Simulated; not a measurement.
# Cs2LiFeC6N6: the cost of one run

Method: DFT, PBE, plane-wave PAW, default files, scalar-relativistic.

1 further run of the same task is left out (it didn't finish).

## (1) The system as given

It takes space group Fm-3m (No. 225, cubic). The conventional cell has a = 10.571 Å, b = 10.571 Å, c = 10.571 Å, α = 90.00°, β = 90.00°, γ = 90.00°. Cs (site symmetry -43m) has 12 N at 3.76 Å and 12 C at 3.81 Å as nearest neighbours. Li (site symmetry m-3m) has 6 N at 2.21 Å as nearest neighbours. Fe (site symmetry m-3m) is surrounded by 6 C at 1.93 Å. C (site symmetry 4mm) is surrounded by 1 N at 1.15 Å. Around N (site symmetry 4mm) lie 1 C at 1.15 Å.

As a file:

```
Cs Li Fe C N
1.0
     0.00000    5.28550    5.28550
     5.28550    0.00000    5.28550
     5.28550    5.28550    0.00000
Cs Li Fe C N
2 1 1 6 6
Direct
  0.25000 0.25000 0.25000
  0.75000 0.75000 0.75000
  0.50000 0.50000 0.50000
  0.00000 0.00000 0.00000
  0.81770 0.18230 0.18230
  0.18230 0.81770 0.18230
  0.18230 0.81770 0.81770
  0.81770 0.18230 0.81770
  0.18230 0.18230 0.81770
  0.81770 0.81770 0.18230
  0.70930 0.29070 0.29070
  0.29070 0.70930 0.29070
  0.29070 0.70930 0.70930
  0.70930 0.29070 0.70930
  0.29070 0.29070 0.70930
  0.70930 0.70930 0.29070
```

## (2) Relaxing the atoms in the given cell

Contents of input.yaml:

```yaml
crystal:
  lattice:
    - [0.0, 5.2855, 5.2855]
    - [5.2855, 0.0, 5.2855]
    - [5.2855, 5.2855, 0.0]
  atoms:
    - { symbol: Cs, position: [0.25, 0.25, 0.25] }
    - { symbol: Cs, position: [0.75, 0.75, 0.75] }
    - { symbol: Li, position: [0.5, 0.5, 0.5] }
    - { symbol: Fe, position: [0.0, 0.0, 0.0], spin: 3.0 }
    - { symbol: C, position: [0.8177, 0.1823, 0.1823] }
    - { symbol: C, position: [0.1823, 0.8177, 0.1823] }
    - { symbol: C, position: [0.1823, 0.8177, 0.8177] }
    - { symbol: C, position: [0.8177, 0.1823, 0.8177] }
    - { symbol: C, position: [0.1823, 0.1823, 0.8177] }
    - { symbol: C, position: [0.8177, 0.8177, 0.1823] }
    - { symbol: "N", position: [0.7093, 0.2907, 0.2907] }
    - { symbol: "N", position: [0.2907, 0.7093, 0.2907] }
    - { symbol: "N", position: [0.2907, 0.7093, 0.7093] }
    - { symbol: "N", position: [0.7093, 0.2907, 0.7093] }
    - { symbol: "N", position: [0.2907, 0.2907, 0.7093] }
    - { symbol: "N", position: [0.7093, 0.7093, 0.2907] }
magnetization:
  spin_polarized: true
kpoints:
  mp_grid: { grid: [5, 5, 5] }
scf:
  occupations: { method: fermi_dirac, width: 0.05 }
hamiltonian:
  xc: pbe
  pseudopotentials: { kind: paw }
output:
  forces: true
  stress: true
  populations: true
  efg:
    quadrupole_moments_barn: { Cs: -0.00343, Li: -0.0401, Fe: 0.16, "N": 0.02044 }
    contact_densities: true
relax:
  f_tol: 0.02
  max_steps: 60
```

Command:

```bash
$ dft run input.yaml --threads 4 --pin off --max-ram 8192MiB --backend cpu --events-out ev --progress --plain --runs-dir out
```

Q: Estimate wall time and peak memory on 4 threads of an x86-64 CPU, shared host.

About 20 s, with a peak of 1.1 GiB.
